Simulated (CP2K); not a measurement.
# C3H3BN2 (SMILES CB(C#N)C#N) at revPBE-D3(BJ)/TZV2P-MOLOPT-PBE-GTH (core potential)

Aim: the energy change on altering one bond length of C3H3BN2 at revPBE-D3(BJ)/TZV2P-MOLOPT-PBE-GTH (core potential), from 2 runs. 

The results are computed with CP2K 2026.2.

5 further runs of the same task are left out: 1 that didn't finish, 4 set aside as unsound or not needed.

### 1 The system as given

The species is C3H3BN2 (9 atoms), meant as a singlet with charge 0. As SMILES, `CB(C#N)C#N`. Geometry: relaxed at PBE0-D4/def2-TZVP.

Bond lengths: C1–B2 1.544 Å, B2–C3 1.532 Å, C3–N4 1.152 Å, B2–C5 1.532 Å, C5–N6 1.152 Å, C1–H7 1.102 Å, C1–H8 1.090 Å, C1–H9 1.090 Å. Some angles: C1–B2–C3 121.5°, C1–B2–C5 121.5°, C3–B2–C5 116.9°, B2–C3–N4 178.2°, B2–C5–N6 178.3°, B2–C1–H7 105.6°, B2–C1–H8 113.4°, B2–C1–H9 113.5°, H7–C1–H8 106.3°, H7–C1–H9 106.4°.

### 2 A single-point energy at revPBE-D3(BJ)/TZV2P-MOLOPT-PBE-GTH (core potential)

The input, molecule.xyz:

```xyz
9

C     -0.394000    -0.580900     0.985200
B      0.161500     0.158400    -0.251000
C      0.828000    -0.599000    -1.404100
N      1.327400    -1.198500    -2.252300
C      0.022200     1.676300    -0.406500
N     -0.094800     2.819700    -0.490600
H     -1.433900    -0.843700     0.730200
H      0.116700    -1.521300     1.194100
H     -0.444700     0.042800     1.878000
```

The input, qs.inp:

```
&GLOBAL
   PROJECT qs
   RUN_TYPE ENERGY
   PRINT_LEVEL MEDIUM
&END

&FORCE_EVAL
   METHOD Quickstep
   &DFT
      BASIS_SET_FILE_NAME BASIS_MOLOPT_UZH
      POTENTIAL_FILE_NAME POTENTIAL_UZH
      # Quickstep
      &QS
         METHOD GPW
         EPS_DEFAULT 1.0E-10
      &END
      # plane-wave cutoff in Ry
      &MGRID
         CUTOFF 400
         REL_CUTOFF 50
         NGRIDS 4
      &END
      &POISSON
         PERIODIC NONE
         POISSON_SOLVER MULTIPOLE
      &END
      &SCF
         SCF_GUESS ATOMIC
         EPS_SCF 1.0E-06
         MAX_SCF 50
         &OT
            MINIMIZER DIIS
            PRECONDITIONER FULL_ALL
         &END
         &OUTER_SCF
            EPS_SCF 1.0E-06
            MAX_SCF 10
         &END
      &END
      # exchange and correlation
      &XC
         &XC_FUNCTIONAL
            &PBE
               PARAMETRIZATION REVPBE
            &END
         &END
         &VDW_POTENTIAL
            POTENTIAL_TYPE PAIR_POTENTIAL
            &PAIR_POTENTIAL
               TYPE DFTD3(BJ)
               PARAMETER_FILE_NAME dftd3.dat
               REFERENCE_FUNCTIONAL revPBE
               R_CUTOFF 15
            &END
         &END
      &END
      &PRINT
         &MOMENTS
            PERIODIC F
            REFERENCE COM
            MAX_MOMENT 1
         &END
         &MO_CUBES
            NLUMO 5
            NHOMO -1
            WRITE_CUBE F
         &END
         &HIRSHFELD OFF
         &END
      &END
   &END
   &SUBSYS
      &CELL
         ABC 9.8 11.3 11.1
         PERIODIC NONE
      &END
      &TOPOLOGY
         COORD_FILE_NAME molecule.xyz
         COORD_FILE_FORMAT XYZ
         &CENTER_COORDINATES
         &END
      &END
      &KIND C
         BASIS_SET TZV2P-MOLOPT-PBE-GTH-q4
         POTENTIAL GTH-PBE-q4
      &END
      &KIND B
         BASIS_SET TZV2P-MOLOPT-PBE-GTH-q3
         POTENTIAL GTH-PBE-q3
      &END
      &KIND N
         BASIS_SET TZV2P-MOLOPT-PBE-GTH-q5
         POTENTIAL GTH-PBE-q5
      &END
      &KIND H
         BASIS_SET TZV2P-MOLOPT-PBE-GTH-q1
         POTENTIAL GTH-PBE-q1
      &END
   &END
&END
```

Command:

```sh
OMP_NUM_THREADS=1 cp2k.psmp qs.inp > qs.out
```

The program printed:

```text
CP2K| version string:                                       CP2K version 2026.2
[...]
 GLOBAL| Method name                                                        CP2K
[...]
 GLOBAL| Run type                                                         ENERGY
[...]
 DFT| Spin restricted Kohn-Sham (RKS) calculation                            RKS
 DFT| Multiplicity                                                             1
[...]
 DFT| Charge                                                                   0
[...]
 FUNCTIONAL| PBE:
[...]
 QS| Method:                                                                 GPW
[...]
 QS| Density cutoff [a.u.]:                                                200.0
[...]
 QS| Relative density cutoff [a.u.]:                                        25.0
[...]
                             - Atoms:                                          9
[...]
                             - Spherical basis functions:                    216
[...]
 Number of electrons:                                                         28
[...]
     1 OT DIIS     0.15E+00    1.4     0.10622606       -38.7253890901 -3.87E+01
[...]
    33 OT DIIS     0.15E+00    1.4     0.00000064       -41.6011782221 -9.70E-11
  *** SCF run converged in    33 steps ***
[...]
  Overlap energy of the core charge distribution:               0.00001689830581
  Self energy of the core charge distribution:                -99.96348526363921
  Core Hamiltonian energy:                                     30.28760358820824
  Hartree energy:                                              40.38346514973191
  Exchange-correlation energy:                                -12.29172210241969
  Dispersion energy:                                           -0.01705649225334
  Total energy:                                               -41.60117822206627
[...]
                     Mulliken Population Analysis
 #  Atom  Element  Kind  Atomic population                           Net charge
       1     C        1          3.946993                              0.053007
       2     B        2          2.491844                              0.508156
       3     C        1          3.640485                              0.359515
       4     N        3          5.620674                             -0.620674
       5     C        1          3.639111                              0.360889
       6     N        3          5.621254                             -0.621254
       7     H        4          1.004265                             -0.004265
       8     H        4          1.017885                             -0.017885
       9     H        4          1.017490                             -0.017490
 # Total charge                             28.000000                 -0.000000
[...]
  Dipole moment [Debye]
    X= -0.1361788E+01 Y= -0.1760894E+01 Z=  0.2896649E+01  Total=      3.6531895
[...]
 WARNING : did not converge in ot_eigensolver
 number of iterations          299  exceeded maximum
 current gradient / target gradient   2.7564172171941467E-004  /    1.0000000000000001E-005
[...]
 HOMO - LUMO gap [eV] :    4.239043
 ENERGY| Total FORCE_EVAL ( QS ) energy [hartree]            -41.601178222066274
[...]
```

Wall time 51 s (1 thread of Arm Neoverse V2, shared host); peak memory 0.9 GiB.

### 3 The distorted shape, same level

The input, molecule.inp:

```
&GLOBAL
    PROJECT_NAME molecule
    RUN_TYPE ENERGY
    PRINT_LEVEL MEDIUM
&END
&FORCE_EVAL
    METHOD QUICKSTEP
    &DFT
        BASIS_SET_FILE_NAME BASIS_MOLOPT_UZH
        POTENTIAL_FILE_NAME POTENTIAL_UZH
        &QS
            METHOD GPW
            EPS_DEFAULT 1.0E-10
        &END
        &MGRID
            CUTOFF 400
            REL_CUTOFF 50
            NGRIDS 4
        &END
        &POISSON
            PERIODIC NONE
            POISSON_SOLVER MULTIPOLE
        &END
        &SCF
            SCF_GUESS ATOMIC
            EPS_SCF 1.0E-06
            MAX_SCF 80
            ADDED_MOS 10
            &DIAGONALIZATION
                ALGORITHM STANDARD
            &END
            &MIXING
                METHOD BROYDEN_MIXING
                ALPHA 0.2
                NBUFFER 8
            &END
        &END
        &XC
            &XC_FUNCTIONAL
                &PBE
                    PARAMETRIZATION REVPBE
                &END
            &END
            &VDW_POTENTIAL
                POTENTIAL_TYPE PAIR_POTENTIAL
                &PAIR_POTENTIAL
                    TYPE DFTD3(BJ)
                    PARAMETER_FILE_NAME dftd3.dat
                    REFERENCE_FUNCTIONAL revPBE
                    R_CUTOFF 15
                &END
            &END
        &END
        &PRINT
            &MOMENTS
                PERIODIC F
                REFERENCE COM
                MAX_MOMENT 1
            &END
            &MO ON
                ENERGIES T
                OCCUPATION_NUMBERS T
                NDIGITS 6
                &EACH
                    QS_SCF 0
                &END
                ADD_LAST NUMERIC
            &END
            &HIRSHFELD OFF
            &END
        &END
    &END
    &SUBSYS
        &CELL
            ABC 9.8 11.8 11.1
            PERIODIC NONE
        &END
        &COORD
            C      4.559250     4.905006     6.722350
            B      5.114750     5.644306     5.486150
            C      5.781250     4.886906     4.333050
            N      6.280650     4.287406     3.484850
            C      4.975450     7.162206     5.330650
            N      4.858450     8.305606     5.246550
            H      3.519350     4.642206     6.467350
            H      5.325307     3.494394     7.035703
            H      4.508550     5.528706     7.615150
        &END
        &KIND C
            BASIS_SET TZV2P-MOLOPT-PBE-GTH-q4
            POTENTIAL GTH-PBE-q4
        &END
        &KIND B
            BASIS_SET TZV2P-MOLOPT-PBE-GTH-q3
            POTENTIAL GTH-PBE-q3
        &END
        &KIND N
            BASIS_SET TZV2P-MOLOPT-PBE-GTH-q5
            POTENTIAL GTH-PBE-q5
        &END
        &KIND H
            BASIS_SET TZV2P-MOLOPT-PBE-GTH-q1
            POTENTIAL GTH-PBE-q1
        &END
    &END
&END
```

Command:

```sh
OMP_NUM_THREADS=1 cp2k.psmp -i molecule.inp -o molecule.out
```

The program printed:

```text
CP2K| version string:                                       CP2K version 2026.2
[...]
 GLOBAL| Method name                                                        CP2K
[...]
 GLOBAL| Run type                                                         ENERGY
[...]
 DFT| Spin restricted Kohn-Sham (RKS) calculation                            RKS
 DFT| Multiplicity                                                             1
[...]
 DFT| Charge                                                                   0
[...]
 FUNCTIONAL| PBE:
[...]
 QS| Method:                                                                 GPW
[...]
 QS| Density cutoff [a.u.]:                                                200.0
[...]
 QS| Relative density cutoff [a.u.]:                                        25.0
[...]
                             - Atoms:                                          9
[...]
                             - Spherical basis functions:                    216
[...]
 Number of electrons:                                                         28
[...]
     1 NoMix/Diag. 0.20E+00    1.4     1.16849210       -40.7417451782 -4.07E+01
[...]
    29 Broy./Diag. 0.20E+00    1.9     0.00000062       -41.5309421285  3.78E-06
  *** SCF run converged in    29 steps ***
[...]
  Overlap energy of the core charge distribution:               0.00001657951848
  Self energy of the core charge distribution:                -99.96348526363921
  Core Hamiltonian energy:                                     29.97809670588348
  Hartree energy:                                              40.63615628881230
  Exchange-correlation energy:                                -12.16323614605289
  Dispersion energy:                                           -0.01849029306787
  Total energy:                                               -41.53094212854570
[...]
                     Mulliken Population Analysis
 #  Atom  Element  Kind  Atomic population                           Net charge
       1     C        1          3.981905                              0.018095
       2     B        2          2.603385                              0.396615
       3     C        1          3.629400                              0.370600
       4     N        3          5.615531                             -0.615531
       5     C        1          3.645074                              0.354926
       6     N        3          5.613220                             -0.613220
       7     H        4          0.986313                              0.013687
       8     H        4          0.925941                              0.074059
       9     H        4          0.999231                              0.000769
 # Total charge                             28.000000                  0.000000
[...]
  Dipole moment [Debye]
    X= -0.1459605E+01 Y= -0.1527402E+01 Z=  0.2840539E+01  Total=      3.5400661
 ENERGY| Total FORCE_EVAL ( QS ) energy [hartree]            -41.530942128545703
[...]
```

Run time: 54 s. Hardware: 1 thread of Arm Neoverse V2, shared host; peak memory 1.7 GiB.

### 4 Outcome

At revPBE-D3(BJ)/TZV2P-MOLOPT-PBE-GTH (core potential):

| quantity | value |
| --- | --- |
| first shape: total energy | -41.60118 Eh |
| first shape: dipole moment | 3.65 D |
| first shape: HOMO energy | -8.73 eV |
| first shape: LUMO energy | -4.49 eV |
| first shape: HOMO–LUMO gap | 4.24 eV |
| first shape: dispersion energy | -44.78 kJ/mol |
| distorted shape: total energy | -41.53094 Eh |
| distorted shape: dipole moment | 3.54 D |
| distorted shape: HOMO energy | -8.65 eV |
| distorted shape: LUMO energy | -4.58 eV |
| distorted shape: HOMO–LUMO gap | 4.07 eV |
| distorted shape: dispersion energy | -48.55 kJ/mol |
| energy change with the C1–H8 bond stretched from 1.090 to 1.635 Å | 1.911 eV |

What this shows: With the C1–H8 bond stretched from 1.090 to 1.635 Å the energy rises by 1.91 eV (184 kJ/mol). The first shape isn't relaxed at this level, so the change isn't measured from a minimum.
